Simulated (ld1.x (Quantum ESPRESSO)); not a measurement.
# Eu: generating and testing a TM potential

Aim: build the potential from the settings below, then test how well it stands in for the atom: other configurations, scattering, ghost states and the plane-wave cutoff that it needs.

The numbers are computed with ld1.x (Quantum ESPRESSO) 7.5 (PBE, scalar-relativistic, spin-unpolarised reference atom).

## (1) The design

Typed settings, in words:

- element: europium (Eu, Z = 63)
- type: norm-conserving Troullier–Martins (Kleinman–Bylander form)
- frozen core: [Kr] 4d10
- valence charge: 17
- reference configuration: 4f7 5s2 5p6 5d0.5 6s1.5 6p0
- partial waves: 5s (bound): rc 1.45 bohr; 5p (bound): rc 1.70 bohr; 5d (bound): rc 2.25 bohr; 4f (bound): rc 1.50 bohr
- occupied shells without a wave: 6s
- local potential: all-electron potential smoothed inside 1.60 bohr (lloc = -1)
- core correction: not asked for

## (2) Generating the potential

The input, Eu.in:

```
 &input
   title='Eu', zed=63., rel=1, dft='PBE', iswitch=3,
   config='[Xe] 4f7 5d0.5 6s1.5 6p0',
   nld=4, rlderiv=2.45, eminld=-5.0, emaxld=5.0, deld=0.02
 /
 &inputp
   pseudotype=2, tm=.true., lloc=-1, rcloc=1.60,
   nlcc=.false.,
   file_pseudopw='Eu.UPF', file_wfcaegen='ae.wfc', file_wfcncgen='nc.wfc', file_beta='beta', file_chi='chi'
 /
4
5S  1  0   2.00   0.00  1.45  1.45  0.0
5P  2  1   6.00   0.00  1.70  1.70  0.0
5D  3  2   0.50   0.00  2.25  2.25  0.0
4F  4  3   7.00   0.00  1.50  1.50  0.0
 &test
   configts(1)='4f7 5s2 5p6 5d0.5 6s1.5 6p0'
 /
```

Launch:

```
ld1.x < Eu.in > Eu.out
```

Output in Eu.out (without the banner and most projector matrices):

```text
     Program LD1 v.7.5
     --------------------------- All-electron run ----------------------------

     Eu
     scalar relativistic calculation

     atomic number is 63.00
     dft =PBE   lsd =0 sic =0 latt =0  beta=0.20 tr2=1.0E-14
     Exchange-correlation= PBE
                           (   1   4   3   4   0   0   0)
     mesh =1261 r(mesh) = 100.16965 a.u. xmin = -7.00 dx = 0.01250
     1 Ry =  13.60569312 eV, c = 137.03599908

     n l     nl                  e(Ry)          e(Ha)          e(eV)
     1 0     1S 1( 2.00)     -3555.1995     -1777.5998    -48370.9538
     2 0     2S 1( 2.00)      -583.7726      -291.8863     -7942.6307
     2 1     2P 1( 6.00)      -520.0803      -260.0401     -7076.0526
     3 0     3S 1( 2.00)      -128.4328       -64.2164     -1747.4173
     3 1     3P 1( 6.00)      -108.6147       -54.3073     -1477.7777
     4 0     4S 1( 2.00)       -25.4658       -12.7329      -346.4796
     4 1     4P 1( 6.00)       -18.9477        -9.4738      -257.7964
     3 2     3D 1(10.00)       -82.1344       -41.0672     -1117.4960
     5 0     5S 1( 2.00)        -3.2392        -1.6196       -44.0715
     5 1     5P 1( 6.00)        -1.7067        -0.8534       -23.2212
     4 2     4D 1(10.00)        -9.8703        -4.9352      -134.2924
     4 3     4F 1( 7.00)        -0.1596        -0.0798        -2.1717
     5 2     5D 1( 0.50)        -0.0928        -0.0464        -1.2623
     6 0     6S 1( 1.50)        -0.2522        -0.1261        -3.4311
     6 1     6P 1( 0.00)        -0.0819        -0.0410        -1.1149

     final scf error:  2.2E-15 reached in  33 iterations

     Etot =  -21688.056553 Ry,  -10844.028277 Ha, -295081.041895 eV

     Ekin =   23237.036118 Ry,   11618.518059 Ha,  316155.982509 eV
     Encl =  -52867.762644 Ry,  -26433.881322 Ha, -719302.554638 eV
     Eh   =    8426.713213 Ry,    4213.356607 Ha,  114651.274018 eV
     Exc  =    -484.043240 Ry,    -242.021620 Ha,   -6585.743784 eV

     normalization and overlap integrals

     s(1S/1S) =  1.000000  <r> =   0.0223  <r2> =    0.0007  r(max) =   0.0142
     s(2S/2S) =  1.000000  <r> =   0.0951  <r2> =    0.0107  r(max) =   0.0806
     s(2P/2P) =  1.000000  <r> =   0.0839  <r2> =    0.0086  r(max) =   0.0652
     s(3S/3S) =  1.000000  <r> =   0.2495  <r2> =    0.0711  r(max) =   0.2275
     s(3P/3P) =  1.000000  <r> =   0.2480  <r2> =    0.0713  r(max) =   0.2247
     s(4S/4S) =  1.000000  <r> =   0.5660  <r2> =    0.3615  r(max) =   0.5256
     s(4P/4P) =  1.000000  <r> =   0.5993  <r2> =    0.4085  r(max) =   0.5526
     s(3D/3D) =  1.000000  <r> =   0.2259  <r2> =    0.0600  r(max) =   0.1839
     s(5S/5S) =  1.000000  <r> =   1.3820  <r2> =    2.1512  r(max) =   1.2298
     s(5P/5P) =  1.000000  <r> =   1.6342  <r2> =    3.0444  r(max) =   1.4111
     s(4D/4D) =  1.000000  <r> =   0.6540  <r2> =    0.4965  r(max) =   0.5737
     s(4F/4F) =  1.000001  <r> =   0.9832  <r2> =    1.3773  r(max) =   0.5956
     s(5D/5D) =  1.000000  <r> =   3.5716  <r2> =   16.4798  r(max) =   2.1855
     s(6S/6S) =  1.000000  <r> =   4.3428  <r2> =   21.5159  r(max) =   3.6487
     s(6P/6P) =  1.000000  <r> =   6.2549  <r2> =   45.2633  r(max) =   5.0499

     ------------------------ End of All-electron run ------------------------

     --------------------- Generating NC pseudopotential ---------------------

      Generating local potential from pseudized AE potential:
      Matching radius rcloc =   1.6000

      Local pseudo, rcloc= 1.619 Estimated cut-off energy=     9.53 Ry

      Wfc   5S  rcut= 1.465  Using Troullier-Martins method

      Wfc   5P  rcut= 1.702  Using Troullier-Martins method

      Wfc   5D  rcut= 2.241  Using Troullier-Martins method

      Wfc   4F  rcut= 1.502  Using Troullier-Martins method

     ------------------- End of pseudopotential generation -------------------

     [... the all-electron block is printed once more ...]


     Computing logarithmic derivative in   2.46116

       Warning: n=3, l=1 expected 1 nodes, found 0
       Setting wfc to zero for this iteration
       (This warning will only be printed once per wavefunction)

     Computing logarithmic derivative in   2.46116
     Computing the partial wave expansion
     R is outside the sphere for l=    0 j= 0.00
     R is outside the sphere for l=    1 j= 0.00
     R is outside the sphere for l=    2 j= 0.00
     R is outside the sphere for l=    3 j= 0.00

     ---------------------- Testing the pseudopotential ----------------------

     Eu
     scalar relativistic calculation

     atomic number is 63.00   valence charge is 17.00
     dft =PBE   lsd =0 sic =0 latt =0  beta=0.20 tr2=1.0E-14
     mesh =1261 r(mesh) = 100.16965 xmin = -7.00 dx = 0.01250

     n l     nl             e AE (Ry)        e PS (Ry)    De AE-PS (Ry)
     4 3     4F   1( 7.00)       -0.15962       -0.15962       -0.00000
     1 0     5S   1( 2.00)       -3.23919       -3.23923        0.00003
     2 1     5P   1( 6.00)       -1.70673       -1.70674        0.00001
     3 2     5D   1( 0.50)       -0.09278       -0.09278       -0.00000
     2 0     6S   1( 1.50)       -0.25218       -0.26217        0.00999  !
     3 1     6P   1( 0.00)       -0.08195       -0.08195        0.00000

     eps = 6.6E-15  iter = 19

     Etot =  -21688.056553 Ry,  -10844.028277 Ha, -295081.041895 eV
     Etotps =  -185.218066 Ry,     -92.609033 Ha,   -2520.020173 eV

     Ekin =     181.661532 Ry,      90.830766 Ha,    2471.631053 eV
     Encl =    -442.556592 Ry,    -221.278296 Ha,   -6021.289184 eV
     Ehrt =     173.143252 Ry,      86.571626 Ha,    2355.733955 eV
     Ecxc =     -20.589447 Ry,     -10.294723 Ha,    -280.133696 eV
     Epseu=     -76.876811 Ry,     -38.438406 Ha,   -1045.962302 eV

     ---------------------- End of pseudopotential test ----------------------
```

Run time: 1.9 s. Hardware: 1 thread, shared host. (Generation and the later configuration tests together.)

All-electron and pseudo partial waves u(r) = r·R(r), from the program's wave files:

```
r (bohr)    5p AE   5p PS    5s AE   5s PS
   0.113   0.1009  0.0087   0.0422  0.0376
   0.225   0.2284  0.0345   0.2822  0.0804
   0.338  -0.2166  0.0785  -0.2865  0.1352
   0.450  -0.4516  0.1407  -0.5369  0.2081
   0.563  -0.3693  0.2226  -0.3551  0.3073
   0.675  -0.1150  0.3223   0.0175  0.4347
   0.788   0.1815  0.4384   0.3964  0.5882
   0.900   0.4427  0.5615   0.6892  0.7474
   1.013   0.6453  0.6825   0.8811  0.8864
   1.125   0.7826  0.7851   0.9794  0.9756
   1.238   0.8640  0.8586   1.0062  1.0048
   1.350   0.8989  0.8955   0.9821  0.9820
   1.463   0.8990  0.8981   0.9246  0.9246
   1.575   0.8739  0.8739   0.8486  0.8486
   1.688   0.8316  0.8316   0.7630  0.7630
   1.800   0.7791  0.7791   0.6764  0.6764
   1.913   0.7204  0.7204   0.5918  0.5918
   2.025   0.6600  0.6600   0.5135  0.5135
   2.138   0.5993  0.5993   0.4416  0.4416
   2.250   0.5412  0.5412   0.3778  0.3778
   2.363   0.4857  0.4857   0.3211  0.3211
   2.475   0.4344  0.4344   0.2721  0.2721
   2.588   0.3868  0.3868   0.2294  0.2294
   2.700   0.3437  0.3437   0.1931  0.1931
   2.813   0.3043  0.3043   0.1619  0.1619
   2.925   0.2691  0.2691   0.1356  0.1356
```

## (3) Transferability test

The input, Eu.test.in:

```
 &input
   title='Eu', zed=63., rel=1, dft='PBE', iswitch=2,
   config='[Xe] 4f7 5d0.5 6s1.5 6p0'
 /
 &test
   file_pseudo='Eu.UPF', nconf=8,
   configts(1)='4f7 5s2 5p6 5d0.5 6s1.5 6p0',
   configts(2)='4f7 5s2 5p6 5d0 6s2 6p0',
   configts(3)='4f7 5s2 5p6 5d0 6s1 6p0',
   configts(4)='4f7 5s2 5p6 5d0 6s0 6p0',
   configts(5)='4f8 5s2 5p6 5d0 6s0 6p0',
   configts(6)='4f7 5s2 5p5 5d0 6s2 6p0',
   configts(7)='4f7 5s2 5p6 5d1 6s1 6p0',
   configts(8)='4f7 5s1 5p6 5d0 6s2 6p0'
 /
```

Launch:

```
ld1.x < Eu.test.in > Eu.test.out
```

Eu.test.out, the pseudopotential blocks, each with the warnings that came before it:

```text
     Warning: n=3, l=1 expected 1 nodes, found 0
     ---------------------- Testing the pseudopotential ----------------------

     Eu
     scalar relativistic calculation

     atomic number is 63.00   valence charge is 17.00
     dft =PBE   lsd =0 sic =0 latt =0  beta=0.20 tr2=1.0E-14
     mesh =1261 r(mesh) = 100.16965 xmin = -7.00 dx = 0.01250

     n l     nl             e AE (Ry)        e PS (Ry)    De AE-PS (Ry)
     4 3     4F   1( 7.00)       -0.15962       -0.15962       -0.00000
     1 0     5S   1( 2.00)       -3.23919       -3.23923        0.00003
     2 1     5P   1( 6.00)       -1.70673       -1.70674        0.00001
     3 2     5D   1( 0.50)       -0.09278       -0.09278       -0.00000
     2 0     6S   1( 1.50)       -0.25218       -0.26217        0.00999  !
     3 1     6P   1( 0.00)       -0.08195       -0.08195        0.00000

     eps = 6.3E-15  iter = 19

     Etot =  -21688.056553 Ry,  -10844.028277 Ha, -295081.041895 eV
     Etotps =  -185.218066 Ry,     -92.609033 Ha,   -2520.020173 eV

     Ekin =     181.661532 Ry,      90.830766 Ha,    2471.631053 eV
     Encl =    -442.556592 Ry,    -221.278296 Ha,   -6021.289184 eV
     Ehrt =     173.143252 Ry,      86.571626 Ha,    2355.733955 eV
     Ecxc =     -20.589447 Ry,     -10.294723 Ha,    -280.133696 eV
     Epseu=     -76.876811 Ry,     -38.438406 Ha,   -1045.962302 eV

     ---------------------- End of pseudopotential test ----------------------

     ---------------------- Testing the pseudopotential ----------------------

     Eu
     [...]
     n l     nl             e AE (Ry)        e PS (Ry)    De AE-PS (Ry)
     4 3     4F   1( 7.00)       -0.19965       -0.19260       -0.00705  !
     1 0     5S   1( 2.00)       -3.28277       -3.27785       -0.00492
     2 1     5P   1( 6.00)       -1.74730       -1.74304       -0.00426
     3 2     5D   1( 0.00)       -0.11443       -0.11210       -0.00232
     2 0     6S   1( 2.00)       -0.26626       -0.27499        0.00873  !
     3 1     6P   1( 0.00)       -0.08792       -0.08792        0.00000

     eps = 4.4E-15  iter = 19

     Etot =  -21688.134426 Ry,  -10844.067213 Ha, -295082.101416 eV
     Etotps =  -185.301239 Ry,     -92.650619 Ha,   -2521.151793 eV
     dEtot_ae =      -0.077873 Ry
     dEtot_ps =      -0.083172 Ry,   Delta E=       0.005299 Ry

     [...]
     ---------------------- End of pseudopotential test ----------------------

     ---------------------- Testing the pseudopotential ----------------------

     Eu
     [...]
     n l     nl             e AE (Ry)        e PS (Ry)    De AE-PS (Ry)
     4 3     4F   1( 7.00)       -0.65419       -0.65746        0.00326
     1 0     5S   1( 2.00)       -3.74202       -3.74593        0.00391
     2 1     5P   1( 6.00)       -2.20537       -2.20955        0.00417
     3 2     5D   1( 0.00)       -0.52385       -0.52710        0.00325
     2 0     6S   1( 1.00)       -0.62670       -0.64401        0.01731  !
     3 1     6P   1( 0.00)       -0.39243       -0.11773       -0.27470  !

     eps = 9.6E-15  iter = 23

     Etot =  -21687.692061 Ry,  -10843.846031 Ha, -295076.082731 eV
     Etotps =  -184.846045 Ry,     -92.423023 Ha,   -2514.958565 eV
     dEtot_ae =       0.364492 Ry
     dEtot_ps =       0.372021 Ry,   Delta E=      -0.007530 Ry

     [...]
     ---------------------- End of pseudopotential test ----------------------

     ---------------------- Testing the pseudopotential ----------------------

     Eu
     [...]
     n l     nl             e AE (Ry)        e PS (Ry)    De AE-PS (Ry)
     4 3     4F   1( 7.00)       -1.18690       -1.21041        0.02350  !
     1 0     5S   1( 2.00)       -4.28010       -4.29940        0.01930  !
     2 1     5P   1( 6.00)       -2.73905       -2.75719        0.01814  !
     3 2     5D   1( 0.00)       -1.00115       -1.01456        0.01341  !
     2 0     6S   1( 0.00)       -1.02646       -1.05920        0.03274  !
     3 1     6P   1( 0.00)       -0.72712       -0.21814       -0.50898  !

     eps = 1.9E-15  iter = 14

     Etot =  -21686.866256 Ry,  -10843.433128 Ha, -295064.847080 eV
     Etotps =  -183.995852 Ry,     -91.997926 Ha,   -2503.391097 eV
     dEtot_ae =       1.190297 Ry
     dEtot_ps =       1.222215 Ry,   Delta E=      -0.031918 Ry

     [...]
     ---------------------- End of pseudopotential test ----------------------

     ---------------------- Testing the pseudopotential ----------------------

     Eu
     [...]
     n l     nl             e AE (Ry)        e PS (Ry)    De AE-PS (Ry)
     4 3     4F   1( 8.00)       -0.25317       -0.26539        0.01222  !
     1 0     5S   1( 2.00)       -3.41679       -3.42673        0.00995  !
     2 1     5P   1( 6.00)       -1.92342       -1.93474        0.01133  !
     3 2     5D   1( 0.00)       -0.37376       -0.38246        0.00870  !
     2 0     6S   1( 0.00)       -0.53185       -0.54617        0.01431  !
     3 1     6P   1( 0.00)       -0.32737       -0.32737        0.00000

     eps = 1.9E-15  iter = 21

     Etot =  -21687.550412 Ry,  -10843.775206 Ha, -295074.155500 eV
     Etotps =  -184.697104 Ry,     -92.348552 Ha,   -2512.932115 eV
     dEtot_ae =       0.506141 Ry
     dEtot_ps =       0.520963 Ry,   Delta E=      -0.014822 Ry

     [...]
     ---------------------- End of pseudopotential test ----------------------

     ---------------------- Testing the pseudopotential ----------------------

     Eu
     [...]
     n l     nl             e AE (Ry)        e PS (Ry)    De AE-PS (Ry)
     4 3     4F   1( 7.00)       -1.00490       -0.97859       -0.02631  !
     1 0     5S   1( 2.00)       -4.08041       -4.06209       -0.01831  !
     2 1     5P   1( 5.00)       -2.51012       -2.49608       -0.01404  !
     3 2     5D   1( 0.00)       -0.71453       -0.70753       -0.00700  !
     2 0     6S   1( 2.00)       -0.73716       -0.75365        0.01649  !
     3 1     6P   1( 0.00)       -0.46400       -0.46313       -0.00088

     eps = 2.9E-15  iter = 20

     Etot =  -21686.017989 Ry,  -10843.008994 Ha, -295053.305816 eV
     Etotps =  -183.191296 Ry,     -91.595648 Ha,   -2492.444559 eV
     dEtot_ae =       2.038564 Ry
     dEtot_ps =       2.026770 Ry,   Delta E=       0.011794 Ry

     [...]
     ---------------------- End of pseudopotential test ----------------------

     ---------------------- Testing the pseudopotential ----------------------

     Eu
     [...]
     n l     nl             e AE (Ry)        e PS (Ry)    De AE-PS (Ry)
     4 3     4F   1( 7.00)       -0.13039       -0.13600        0.00560  !
     1 0     5S   1( 2.00)       -3.20678       -3.21059        0.00381
     2 1     5P   1( 6.00)       -1.67672       -1.67997        0.00325
     3 2     5D   1( 1.00)       -0.07829       -0.07996        0.00167
     2 0     6S   1( 1.00)       -0.24265       -0.25366        0.01101  !
     3 1     6P   1( 0.00)       -0.07912       -0.07912        0.00000

     eps = 8.9E-15  iter = 21

     Etot =  -21687.975562 Ry,  -10843.987781 Ha, -295079.939950 eV
     Etotps =  -185.132211 Ry,     -92.566106 Ha,   -2518.852054 eV
     dEtot_ae =       0.080991 Ry
     dEtot_ps =       0.085855 Ry,   Delta E=      -0.004864 Ry

     [...]
     ---------------------- End of pseudopotential test ----------------------

     ---------------------- Testing the pseudopotential ----------------------

     Eu
     [...]
     n l     nl             e AE (Ry)        e PS (Ry)    De AE-PS (Ry)
     4 3     4F   1( 7.00)       -1.07007       -1.04098       -0.02909  !
     1 0     5S   1( 1.00)       -4.12721       -4.10355       -0.02366  !
     2 1     5P   1( 6.00)       -2.54792       -2.52950       -0.01842  !
     3 2     5D   1( 0.00)       -0.73073       -0.72110       -0.00963  !
     2 0     6S   1( 2.00)       -0.74035       -0.75756        0.01721  !
     3 1     6P   1( 0.00)       -0.46494       -0.46333       -0.00161

     eps = 6.0E-15  iter = 23

     Etot =  -21684.443621 Ry,  -10842.221811 Ha, -295031.885456 eV
     Etotps =  -181.621261 Ry,     -90.810631 Ha,   -2471.083147 eV
     dEtot_ae =       3.612932 Ry
     dEtot_ps =       3.596805 Ry,   Delta E=       0.016127 Ry

     [...]
     ---------------------- End of pseudopotential test ----------------------
```

Excitation and ionisation energies from 4f7 5s2 5p6 5d0.5 6s1.5 6p0, with the error of the potential.

```csv
valence configuration,charge,ΔE all-electron (eV),error AE − PS (meV)
4f7 5s2 5p6 5d0 6s2 6p0,0,-1.060,+72
4f7 5s2 5p6 5d0 6s1 6p0,+1,4.959,-102
4f7 5s2 5p6 5d0 6s0 6p0,+2,16.195,-434
4f8 5s2 5p6 5d0 6s0 6p0,+1,6.886,-202
4f7 5s2 5p5 5d0 6s2 6p0,+1,27.736,+160
4f7 5s2 5p6 5d1 6s1 6p0,0,1.102,-66
4f7 5s1 5p6 5d0 6s2 6p0,+1,49.156,+219
```

## (4) Logarithmic derivatives

Taken from the files of the generation run. The phase is arctan(r·u′/u) with u = r·R, unwrapped, with energies in Ry. A pole is an energy at which the radial function vanishes at the test radius. The pseudo phase is shifted by a multiple of π to meet the all-electron one at the reference energy. Levels narrower than the energy grid can be missing from the poles. The last column is the largest difference on the grid between −1 and +1 Ry.

| channel | radius (bohr) | reference (Ry) | poles AE | poles PS | window around the reference with phases within 0.05 rad (Ry) | largest difference near zero (rad) |
| --- | --- | --- | --- | --- | --- | --- |
| s | 2.46 | -3.24 | -2.98 | -2.98, 1.95 | below -0.1 | 0.745 |
| p | 2.46 | -1.71 | -1.13 | -1.14 | below 1.6 | 0.017 |
| d | 2.46 | -0.09 | 1.63 | 1.60 | below 3.6 | 0.003 |
| f | 2.46 | -0.16 | -0.06 | -0.06 | below 1.7 | 0.010 |

Phases (rad) along the scan:

```
E (Ry)    s AE    s PS    f AE    f PS
 -5.00   1.329   1.329   1.403   1.403
 -4.48   1.286   1.285   1.394   1.395
 -3.96   1.175   1.174   1.385   1.385
 -3.44  -0.220  -0.223   1.374   1.374
 -2.92  -1.596  -1.597   1.361   1.361
 -2.40  -1.716  -1.717   1.344   1.344
 -1.88  -1.776  -1.779   1.322   1.322
 -1.36  -1.830  -1.835   1.289   1.290
 -0.84  -1.893  -1.904   1.230   1.231
 -0.32  -1.984  -2.012   0.851   0.854
  0.20  -2.140  -2.231  -1.794  -1.791
  0.72  -2.468  -2.876  -1.934  -1.928
  1.24  -3.198  -4.063  -2.086  -2.069
  1.76  -3.952  -4.585  -2.391  -2.336
  2.28  -4.297  -4.993  -3.161  -2.987
  2.80  -4.457  -6.633  -4.026  -3.883
  3.32  -4.547  -7.462  -4.380  -4.305
  3.84  -4.605  -7.639  -4.535  -4.486
  4.36  -4.647  -7.721  -4.624  -4.583
  4.88  -4.679  -7.771  -4.684  -4.646
```

## (5) Plane-wave convergence, by spherical Bessel functions

A separate test, outside the generator: the pseudo-atom's Hamiltonian at the reference potential is diagonalised in spherical Bessel functions j_l(qr) that vanish at 20 bohr, with q² up to the cutoff.

All-electron valence levels (Ry): 5s -3.2392, 6s -0.2522, 5p -1.7067, 6p -0.0819, 5d -0.0928, 4f -0.1596. The lowest levels of each channel (Ry) by cutoff; the last column sums, over occupied levels, occupation times the distance from the level at 400 Ry. A positive value at high cutoff is not a bound level.

```
cutoff (Ry)     s #1     s #2     p #1     p #2     d #1     f #1  Σ f·Δε (mRy)
          8  -2.8749  -0.2411  -1.6267  -0.0775  -0.0683   0.0876        2983.4
         21  -3.1905  -0.2544  -1.6811  -0.0817  -0.0927   0.0876        1993.3
         50  -3.2306  -0.2599  -1.7054  -0.0825  -0.0928   0.0876        1759.0
         90  -3.2383  -0.2620  -1.7067  -0.0826  -0.0928   0.0875        1732.5
        180  -3.2392  -0.2622  -1.7067  -0.0826  -0.0928  -0.1589           4.9
        260  -3.2392  -0.2622  -1.7067  -0.0826  -0.0928  -0.1595           0.9
        350  -3.2392  -0.2622  -1.7067  -0.0826  -0.0928  -0.1596           0.0
        400  -3.2392  -0.2622  -1.7067  -0.0826  -0.0928  -0.1596           0.0
```

The sum stays within 10 mRy from 180 Ry and within 1 mRy from 260 Ry. The sum leaves out empty levels, which can need more. Ghost test: no level below the all-electron spectrum of its channel (s, p, d, f tested).

## (6) Summary of results

| quantity | value |
| --- | --- |
| cutoffs for 10 and 1 mRy, occupied levels | 180 Ry and 260 Ry |
| bound ghosts | none found |
| largest miss of a reference level | 136 meV (6s) |
| largest test error (AE − PS) | -434 meV, for 4f7 5s2 5p6 5d0 6s0 6p0 |
| largest phase difference near zero energy, channels read | 0.745 rad |

In words: Already in the reference configuration the 6s level is off by 136 meV; it has no partial wave or projector of its own. By total energies transferability is poor: the largest error is 434 meV on 16.2 eV, for 4f7 5s2 5p6 5d0 6s0 6p0. By its cutoff, 180 Ry for the looser tolerance, it is very hard. The slowest occupied level is 4f: taken alone it needs 180 Ry to come within 1 mRy, against 90 Ry for 5s. The Bessel-basis test finds no level below the valence levels. Near zero energy the largest phase difference among the channels read is 0.75 rad, in the s channel. The pseudo curves have a pole with no partner nearby in the atom's: s at 1.95 Ry. At positive energy that is a spurious or a displaced resonance.
